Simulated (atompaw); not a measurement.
**Si: generating and testing a PAW (atompaw) potential**

Do these settings give a usable potential? It is generated, then checked for scattering, ghosts and hardness.

The numbers are computed with atompaw 4.2.0.5 (PBE, scalar-relativistic, spin-unpolarised reference atom).

**1. The design**

The settings as typed:

```json
{"element": "silicon (Si, Z = 14)", "type": "PAW", "frozen core": "[Ne]", "valence charge": "4", "reference configuration": "3s2 3p1.5 (charge +0.5)", "partial waves": "3s (bound): rc 1.90 bohr; 3s channel at 3.45 Ry: rc 1.90 bohr; 3p (bound): rc 2.10 bohr; 3p channel at 1.3 Ry: rc 2.10 bohr", "local potential": "vpsmatchnc scheme with l = 2 at 0 Ry, radius 1.85 bohr", "core correction": "smooth core density matched at 1.70 bohr", "augmentation charge": "sinc compensation charge, radius 1.80 bohr; PAW radius 2.10 bohr; waves and projectors: custom rrkj gramschmidtortho"}
```

The nodes and maxima of the atom's own shells, from an earlier all-electron run, set the scale for the radii.

All-electron outer shells of the reference configuration (PBE, scalar-relativistic, ld1.x):

| shell | level (eV) | outermost node (bohr) | outermost maximum (bohr) |
| --- | --- | --- | --- |
| 2p | -100.00 | – | 0.39 |
| 3s | -14.73 | 0.72 | 1.77 |
| 3p | -7.68 | 0.72 | 2.09 |
| 3d | -0.96 | – | 4.95 |

**2. The generation run**

File Si.input:

```
Si 14
GGA-PBE scalarrelativistic loggrid 1500 logderivrange -3 5 201
3 3 0 0 0 0
3 1 1.5
0 0 0
c
c
v
c
v
1
2.10 1.80 1.85 1.70
y
3.45
n
y
1.3
n
custom rrkj gramschmidtortho sinc
2 0 vpsmatchnc
1.90
1.90
2.10
2.10
PWSCFOUT
UPFDX 0.0125d0 UPFXMIN -7.d0 UPFZMESH 14.d0
END
```

Launch:

```console
$ atompaw < Si.input > Si.log
```

What the program wrote to the file Si (summary file):

```text
 Completed calculations for Si (AE)

 Exchange-correlation type: GGA, Perdew-Burke-Ernzerhof

 Radial integration grid is logarithmic 
 r0 =   5.6515946E-04 h =   7.9122324E-03   n =      1500 rmax =   8.0000000E+01

 Scalar relativistic calculation

 AEatom converged in  22 iterations
   nz     =  14.00
   delta  =       6.204086570673E-17

 All Electron Orbital energies:         
  n  l      occupancy      energy
  1  0      2.0000000E+00 -1.3159457E+02
  2  0      2.0000000E+00 -1.0578809E+01
  3  0      2.0000000E+00 -1.0824654E+00
  2  1      6.0000000E+00 -7.3496220E+00
  3  1      1.5000000E+00 -5.6422103E-01

 Total energy
   Total                    :     -579.45895733327541

 ---
 Completed calculations for Si (SC)

 Exchange-correlation type: GGA, Perdew-Burke-Ernzerhof

 Radial integration grid is logarithmic 
 r0 =   5.6515946E-04 h =   7.9122324E-03   n =      1500 rmax =   8.0000000E+01

 Scalar relativistic calculation

 SCatom converged in   1 iterations
   nz     =  14.00
   delta  =       1.912398167237E-18

 Valence Electron Orbital energies:         
  n  l      occupancy      energy
   3  0      2.0000000E+00 -1.0824654E+00
   3  1      1.5000000E+00 -5.6422103E-01

 Total energy
   Total                    :     -579.45895733328928
   Valence                  :      -46.11673350093120

 PAW parameters: 
       lmax =            1
         rc =    2.1004209338170639     
        irc =         1040
   rc_shape =    1.8071693109227713     
    rc_vloc =    1.8505922766676679     
    rc_core =    1.7097689905271958     
   Vloc: VPS match (norm-conservation) with l= 2;e=   0.0000E+00
   Projector type: RRKJ pseudization + Gram-Schmidt ortho.
   Sinc^2 compensation charge shape zeroed at   1.8072E+00

 Number of basis functions     4
 No.   n  nodes  l      Energy         Cp coeff         Occ
  1    3    2    0   -0.1082465E+01  0.1000000E+01  0.2000000E+01
  2  999    3    0    0.3450000E+01  0.6278577E-01  0.0000000E+00
  3    3    1    1   -0.5642210E+00  0.1000000E+01  0.1500000E+01
  4  999    2    1    0.1300000E+01  0.3039002E-01  0.0000000E+00

 Eigenvalues of overlap operator (in the basis of projectors):
    1        2.33016787E-02
    2        1.34586602E-01
    3        2.89123185E+00
    4        6.92181324E+00

 Orbital leakage outside PAW augmentation regions
   orb  is_core?  %out_of_sphere
   1 0    T           0.00
   2 0    T           0.01
   3 0    F          45.08
   2 1    T           0.03
   3 1    F          64.01

 Summary of PAW energies
   Total valence energy     :    -46.11674225620951
   Smooth energy            :      5.68869983614726
   One center               :    -51.80544209235676
   Smooth kinetic           :      2.50424127351584
   Vloc energy              :     -1.41919704060755
   Smooth exch-corr         :     -2.31155759707426
   One-center xc            :    -38.76870437283250
```

Run time: 1.9 s. Hardware: 1 thread of Intel Xeon Platinum 8259CL at 2.50GHz, shared host.

All-electron and pseudo partial waves u(r) = r·R(r), from the program's wave files:

| r (bohr) | 3p AE | 3p PS |
| --- | --- | --- |
| 0.081 | -0.0807 | 0.0036 |
| 0.162 | -0.1911 | 0.0141 |
| 0.242 | -0.2584 | 0.0312 |
| 0.323 | -0.2771 | 0.0546 |
| 0.404 | -0.2557 | 0.0836 |
| 0.485 | -0.2069 | 0.1174 |
| 0.565 | -0.1419 | 0.1545 |
| 0.646 | -0.0671 | 0.1949 |
| 0.727 | 0.0112 | 0.2372 |
| 0.808 | 0.0891 | 0.2804 |
| 0.888 | 0.1633 | 0.3230 |
| 0.969 | 0.2339 | 0.3652 |
| 1.050 | 0.2991 | 0.4057 |
| 1.131 | 0.3583 | 0.4439 |
| 1.212 | 0.4116 | 0.4793 |
| 1.292 | 0.4583 | 0.5111 |
| 1.373 | 0.5000 | 0.5399 |
| 1.454 | 0.5362 | 0.5653 |
| 1.535 | 0.5669 | 0.5871 |
| 1.615 | 0.5920 | 0.6054 |
| 1.696 | 0.6126 | 0.6206 |
| 1.777 | 0.6285 | 0.6328 |
| 1.858 | 0.6402 | 0.6421 |
| 1.938 | 0.6479 | 0.6485 |
| 2.019 | 0.6522 | 0.6523 |
| 2.100 | 0.6533 | 0.6533 |

**3. Logarithmic derivatives**

Taken from the files of the generation run. The phase is arctan(r·u′/u) with u = r·R, unwrapped, with energies in Ry. A pole is an energy at which the radial function vanishes at the test radius. The pseudo phase is shifted by a multiple of π to meet the all-electron one at the reference energy. Levels narrower than the energy grid can be missing from the poles. The last column is the largest difference on the grid between −1 and +1 Ry.

| channel | radius (bohr) | reference (Ry) | poles AE | poles PS | window around the reference with phases within 0.05 rad (Ry) | largest difference near zero (rad) |
| --- | --- | --- | --- | --- | --- | --- |
| s | 2.10 | -1.08 | 1.20 | 1.20, 4.74 | below 4.6 | 0.001 |
| p | 2.10 | -0.56 | 2.16 | 2.16 | the whole range | 0.000 |

Phases (rad) along the scan:

| E (Ry) | s AE | s PS | p AE | p PS |
| --- | --- | --- | --- | --- |
| -3.00 | 1.129 | 1.128 | 1.219 | 1.218 |
| -2.52 | 1.018 | 1.017 | 1.166 | 1.165 |
| -2.04 | 0.803 | 0.802 | 1.085 | 1.085 |
| -1.56 | 0.306 | 0.305 | 0.946 | 0.946 |
| -1.08 | -0.557 | -0.558 | 0.667 | 0.667 |
| -0.60 | -1.097 | -1.097 | 0.047 | 0.047 |
| -0.12 | -1.331 | -1.331 | -0.743 | -0.743 |
| 0.36 | -1.452 | -1.452 | -1.158 | -1.158 |
| 0.84 | -1.528 | -1.529 | -1.351 | -1.351 |
| 1.32 | -1.583 | -1.584 | -1.459 | -1.459 |
| 1.80 | -1.628 | -1.628 | -1.530 | -1.530 |
| 2.28 | -1.668 | -1.668 | -1.583 | -1.583 |
| 2.76 | -1.708 | -1.708 | -1.628 | -1.628 |
| 3.24 | -1.750 | -1.750 | -1.669 | -1.671 |
| 3.72 | -1.801 | -1.801 | -1.711 | -1.715 |
| 4.20 | -1.868 | -1.872 | -1.758 | -1.767 |
| 4.68 | -1.964 | -2.312 | -1.817 | -1.836 |

**4. Cutoff and ghost test in a Bessel basis**

This step uses the generator's waves and projectors in a separate script. Basis: spherical Bessel functions vanishing at 20 bohr, q² up to the cutoff; potential fixed at the reference.

All-electron valence levels (Ry): 3s -1.0825, 3p -0.5642. The lowest levels of each channel (Ry) by cutoff; the last column sums, over occupied levels, occupation times the distance from the level at 400 Ry. A positive value at high cutoff is not a bound level.

| cutoff (Ry) | s #1 | p #1 | d #1 | f #1 | Σ f·Δε (mRy) |
| --- | --- | --- | --- | --- | --- |
| 8 | -1.0816 | -0.5605 | -0.0654 | 0.0332 | 7.4 |
| 10 | -1.0822 | -0.5627 | -0.0664 | 0.0332 | 2.9 |
| 12 | -1.0823 | -0.5636 | -0.0672 | 0.0332 | 1.3 |
| 15 | -1.0824 | -0.5641 | -0.0678 | 0.0332 | 0.5 |
| 18 | -1.0824 | -0.5642 | -0.0686 | 0.0332 | 0.3 |
| 21 | -1.0825 | -0.5642 | -0.0690 | 0.0332 | 0.1 |
| 400 | -1.0825 | -0.5643 | -0.0701 | 0.0332 | 0.0 |

The sum stays within 10 mRy from 8 Ry and within 1 mRy from 15 Ry. The sum leaves out empty levels, which can need more. Ghost test: no level below the all-electron spectrum of its channel (s, p, d, f tested).

**5. What came out**

| quantity | value |
| --- | --- |
| cutoffs for 10 and 1 mRy, occupied levels | 8 Ry and 15 Ry |
| bound ghosts | none found |
| largest phase difference near zero energy, channels read | 0.001 rad |
| lowest eigenvalue of the overlap (Bessel basis) | 0.576 (s) |
| share of valence orbitals outside the PAW sphere | 3s 45 %, 3p 64 % |
| UPF file | written |

In words: It counts as soft on the atom at that tolerance, with 8 Ry needed at the looser tolerance. The slowest occupied level is 3p: taken alone it needs 12 Ry to come within 1 mRy, against 8 Ry for 3s. No bound ghost shows below the valence levels. Near zero energy the phases of the channels with partial waves agree within 0.001 rad. All of this concerns the isolated atom, not yet a solid.
